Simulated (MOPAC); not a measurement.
# PM7- run of BBrCl (SMILES Cl[B]Br)

What is the adiabatic ionisation energy of BBrCl at PM7-? 

The results are computed with MOPAC 23.2.5.

9 further runs of the same task are left out: 9 set aside as unsound or not needed.

### Step 1. The system as given

BBrCl: 3 atoms, total charge 0, spin state doublet. SMILES: `Cl[B]Br`. All atoms were displaced at random from a relaxed shape. The run starts from this shape.

Bond lengths: Cl1–B2 1.701 Å, B2–Br3 1.861 Å. Angles: Cl1–B2–Br3 123.9°.

### Step 2. A geometry optimisation at PM7-

input.mop reads:

```
PM7- MULLIK DISP UHF DOUBLET PRECISE GNORM=0.01 CYCLES=300 EF THREADS=1 AUX(PRECISION=6)
BBrCl

Cl    -0.149459     1.561881     0.091219
B     -0.477366    -0.063557    -0.289838
Br     0.630479    -1.483752     0.176993
```

Started as:

```sh
$ mopac input.mop
```

input.out:

```text
MOPAC v23.2.5
PM7- CALCULATION RESULTS
[...]
 *  GNORM      - EXIT WHEN GRADIENT NORM DROPS BELOW 0.010
[...]
           Empirical Formula: Cl B Br  =     3 atoms
      MOLECULAR POINT GROUP   :   Cs
[...]
 CYCLE:     1 TIME:   0.008 TIME LEFT:  2.00D  GRAD.:    52.159 HEAT:  1.045374
[...]
 CYCLE:    12 TIME:   0.000 TIME LEFT:  2.00D  GRAD.:     0.003 HEAT: -11.00947
[...]
     SCF FIELD WAS ACHIEVED
[...]
                              SUM =        -11.00947 KCAL/MOL = FINAL HEAT OF FORMATION
          TOTAL ENERGY            =       -546.16058 EV
          ELECTRONIC ENERGY       =       -986.19745 EV
          CORE-CORE REPULSION     =        440.03687 EV
          COSMO AREA              =         99.79 SQUARE ANGSTROMS
          COSMO VOLUME            =         83.53 CUBIC ANGSTROMS
          GRADIENT NORM           =          0.00337          =       0.00195 PER ATOM
          IONIZATION POTENTIAL    =          8.225893 EV
          ALPHA SOMO LUMO (EV)    =         -8.226 -1.683
          BETA  SOMO LUMO (EV)    =        -10.703 -2.644
          NO. OF ALPHA ELECTRONS  =          9
          NO. OF BETA  ELECTRONS  =          8
          MOLECULAR WEIGHT        =        126.1670         POINT GROUP:  C*v
[...]
                             CARTESIAN COORDINATES
   1   Cl       -0.356721269     1.675164488    -0.014213587
   2    B        0.079551474     0.111741358     0.050411486
   3   Br        0.563695088    -1.623687858     0.122073479
           Empirical Formula: Cl B Br  =     3 atoms
      MOLECULAR POINT GROUP   :   C*v
[...]
              NET ATOMIC CHARGES AND DIPOLE CONTRIBUTIONS
  ATOM NO.   TYPE          CHARGE      No. of ELECS.   s-Pop       p-Pop       d-Pop
    1         Cl          -0.003859        7.0039     1.98176     5.02000     0.00210
    2          B          -0.023022        3.0230     0.56782     2.45520
    3         Br           0.026880        6.9731     1.89494     5.07597     0.00221
 DIPOLE           X         Y         Z       TOTAL
 POINT-CHG.     0.071    -0.253     0.010     0.263
 HYBRID        -0.010     0.036    -0.001     0.037
 SUM            0.061    -0.217     0.009     0.225
[...]
                    (S**2)  =    0.751629
[...]
 * JOB ENDED NORMALLY *
[...]
```

It took 0.06 s on 1 thread of Arm Neoverse V1, shared host.

Steps, from the record of the run:

```csv
step,energy from the first frame kept (eV),largest force (eV/Å)
0,0.0000,1.8286
1,-0.0887,1.3048
2,-0.2333,0.9436
3,-0.4081,0.6545
4,-0.4713,1.0867
5,-0.4979,0.4663
6,-0.5217,0.1437
7,-0.5226,0.0722
8,-0.5227,0.0086
9,-0.5227,0.0018
10,-0.5227,0.0005
11,-0.5227,0.0001
```

After the run. Bond lengths: Cl1–B2 1.624 Å, B2–Br3 1.803 Å. Angles: Cl1–B2–Br3 180.0°.

### Step 3. The singlet cation: a geometry optimisation at PM7-

job.mop reads:

```
PM7- GNORM=0.05 CHARGE=1 CYCLES=300 DISP THREADS=1 AUX(PRECISION=6)
BBrCl

Cl    -0.356721 1     1.675164 1    -0.014214 1
B      0.079551 1     0.111741 1     0.050411 1
Br     0.563695 1    -1.623688 1     0.122073 1
```

Started as:

```sh
$ mopac job.mop
```

job.out:

```text
MOPAC v23.2.5
PM7- CALCULATION RESULTS
[...]
 *  GNORM      - EXIT WHEN GRADIENT NORM DROPS BELOW 0.050
[...]
           Empirical Formula: Cl B Br  =     3 atoms
      MOLECULAR POINT GROUP   :   C*v
[...]
 CYCLE:     1 TIME:   0.000 TIME LEFT:  2.00D  GRAD.:    35.357 HEAT:  169.9397
[...]
 CYCLE:     7 TIME:   0.008 TIME LEFT:  2.00D  GRAD.:     0.034 HEAT:  168.9603
[...]
     SCF FIELD WAS ACHIEVED
[...]
                              SUM =        168.96028 KCAL/MOL = FINAL HEAT OF FORMATION
          TOTAL ENERGY            =       -538.35635 EV
          ELECTRONIC ENERGY       =       -985.45996 EV
          CORE-CORE REPULSION     =        447.10361 EV
          COSMO AREA              =         99.04 SQUARE ANGSTROMS
          COSMO VOLUME            =         82.74 CUBIC ANGSTROMS
          GRADIENT NORM           =          0.03429          =       0.01980 PER ATOM
          IONIZATION POTENTIAL    =         16.348742 EV
          HOMO LUMO ENERGIES (EV) =        -16.349 -7.351
          NO. OF FILLED LEVELS    =          8
          MOLECULAR WEIGHT        =        126.1670         POINT GROUP:  C*v
[...]
                             CARTESIAN COORDINATES
   1   Cl       -0.345146008     1.634108591    -0.012448397
   2    B        0.082343942     0.100251451     0.050646906
   3   Br        0.554957564    -1.592114796     0.120810155
           Empirical Formula: Cl B Br  =     3 atoms
      MOLECULAR POINT GROUP   :   C*v
[...]
              NET ATOMIC CHARGES AND DIPOLE CONTRIBUTIONS
  ATOM NO.   TYPE          CHARGE      No. of ELECS.   s-Pop       p-Pop       d-Pop
    1         Cl           0.187903        6.8121     1.98641     4.82271     0.00298
    2          B           0.501465        2.4985     0.77324     1.72530
    3         Br           0.310632        6.6894     1.87438     4.81187     0.00312
 DIPOLE           X         Y         Z       TOTAL
 POINT-CHG.    -0.541     1.937    -0.081     2.013
 HYBRID        -0.039     0.138    -0.006     0.143
 SUM           -0.580     2.075    -0.087     2.156
[...]
 * JOB ENDED NORMALLY *
[...]
```

Wall time 0.04 s (1 thread of Arm Neoverse V1, shared host).

The path in brief:

```csv
step,energy from the first frame kept (eV),largest force (eV/Å)
0,0.0000,1.1423
1,-0.0404,0.3567
2,-0.0407,0.4167
3,-0.0422,0.1215
4,-0.0425,0.0285
5,-0.0425,0.0037
6,-0.0425,0.0011
```

After the run. Bond lengths: Cl1–B2 1.594 Å, B2–Br3 1.759 Å. Angles: Cl1–B2–Br3 180.0°.

### Step 4. Summary of results

Level: PM7-.

| quantity | value |
| --- | --- |
| run 1, PM7-: total energy at the end | -20.07103 Eh |
| run 1, PM7-: dipole moment | 0.23 D |
| run 1, PM7-: HOMO energy (over α and β) | -8.23 eV |
| run 1, PM7-: LUMO energy (over α and β) | -2.64 eV |
| run 1, PM7-: heat of formation | -11.0 kcal/mol |
| run 1, PM7-: ⟨S²⟩ | 0.752 |
| singlet cation: total energy at the end | -19.78423 Eh |
| singlet cation: HOMO energy | -16.35 eV |
| singlet cation: LUMO energy | -7.35 eV |
| singlet cation: HOMO–LUMO gap | 9.00 eV |
| singlet cation: heat of formation | 169.0 kcal/mol |
| adiabatic ionisation energy (to the singlet cation, no zero-point term) | 7.804 eV |

The adiabatic ionisation energy (to the singlet cation, no zero-point term) is 7.80 eV (180 kcal/mol). The optimisation (run 1, PM7-) took 11 steps and changed the energy by -0.523 eV. The optimisation (singlet cation) took 6 steps and changed the energy by -0.042 eV.
